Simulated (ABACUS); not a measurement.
Something may be wrong with this ABACUS 3.10.1 calculation of NiMoIrPdW.

Contents of INPUT:

```
INPUT_PARAMETERS
suffix              NiMoIrPdW
calculation         scf
basis_type          lcao
pseudo_dir          ./
orbital_dir         ./
symmetry            1
dft_functional      pbe
ecutwfc             100
pseudo_rcut         7
nspin               2
nbands              52
ks_solver           genelpa
smearing_method     fd
smearing_sigma      0.00367493
scf_thr             1e-07
scf_nmax            75
mixing_type         broyden
mixing_beta         0.4
cal_force           1
cal_stress          1
out_mul             1
ecutrho             200
```

STRU

```
ATOMIC_SPECIES
Ni 58.6934 Ni.upf
Mo 95.9500 Mo.upf
Pd 106.4200 Pd.upf
Ir 192.2170 Ir.upf
W 183.8400 W.upf

NUMERICAL_ORBITAL
Ni_confined-atom_7au_3s2p2d1f.orb
Mo_confined-atom_7au_3s2p2d1f.orb
Pd_confined-atom_7au_3s2p2d1f.orb
Ir_confined-atom_7au_3s2p2d1f.orb
W_confined-atom_7au_3s2p2d1f.orb

LATTICE_CONSTANT
1.8897261246

LATTICE_VECTORS
-1.3700400000 1.3700400000 9.7164700000
1.3700400000 -1.3700400000 9.7164700000
1.3700400000 1.3700400000 -9.7164700000

ATOMIC_POSITIONS
Direct

Ni
0.0
1
0.1986200000 0.1986200000 0.0000000000 1 1 1 mag 1

Mo
0.0
1
0.6092200000 0.6092200000 0.0000000000 1 1 1 mag 1

Pd
0.0
1
0.7931000000 0.7931000000 0.0000000000 1 1 1 mag 0

Ir
0.0
1
0.3994400000 0.3994400000 0.0000000000 1 1 1 mag 0.6

W
0.0
1
0.9956500000 0.9956500000 0.0000000000 1 1 1 mag 0
```

The input KPT:

```
K_POINTS
0
Gamma
8 8 8 0 0 0
```

Potentials or basis: PseudoDojo NC FR 0.4 PBE standard, DZP LCAO (the cutoffs set its grid).

Run with:

```console
$ OMP_NUM_THREADS=4 abacus > log
```

running log:

```text
ABACUS v3.10.1

               Atomic-orbital Based Ab-initio Computation at UStc

 !!!!!!!!!!!!!!!!!!!!!!!!!!!!!!!!!!!!!!!!!!!!!!!!!!!!!!!!!
                         NOTICE
 !!!!!!!!!!!!!!!!!!!!!!!!!!!!!!!!!!!!!!!!!!!!!!!!!!!!!!!!!

 ecutrho/ecutwfc must >= 4
 CHECK IN FILE : OUT.NiMoIrPdW/warning.log

 !!!!!!!!!!!!!!!!!!!!!!!!!!!!!!!!!!!!!!!!!!!!!!!!!!!!!!!!!
                         NOTICE
 !!!!!!!!!!!!!!!!!!!!!!!!!!!!!!!!!!!!!!!!!!!!!!!!!!!!!!!!!
```

Question: Diagnose the run.

Answer: The program refused the input. The input holds a flaw that was put in on purpose: density cutoff under four times the wave cutoff (ecutrho = 200).

Time and hardware: a run of the PBE single point behind this (5 atoms in its input) lasted 0.57 s of wall time on 4 threads of Intel Xeon 6975P-C (Granite Rapids). The host was shared with other jobs, which can slow a run.
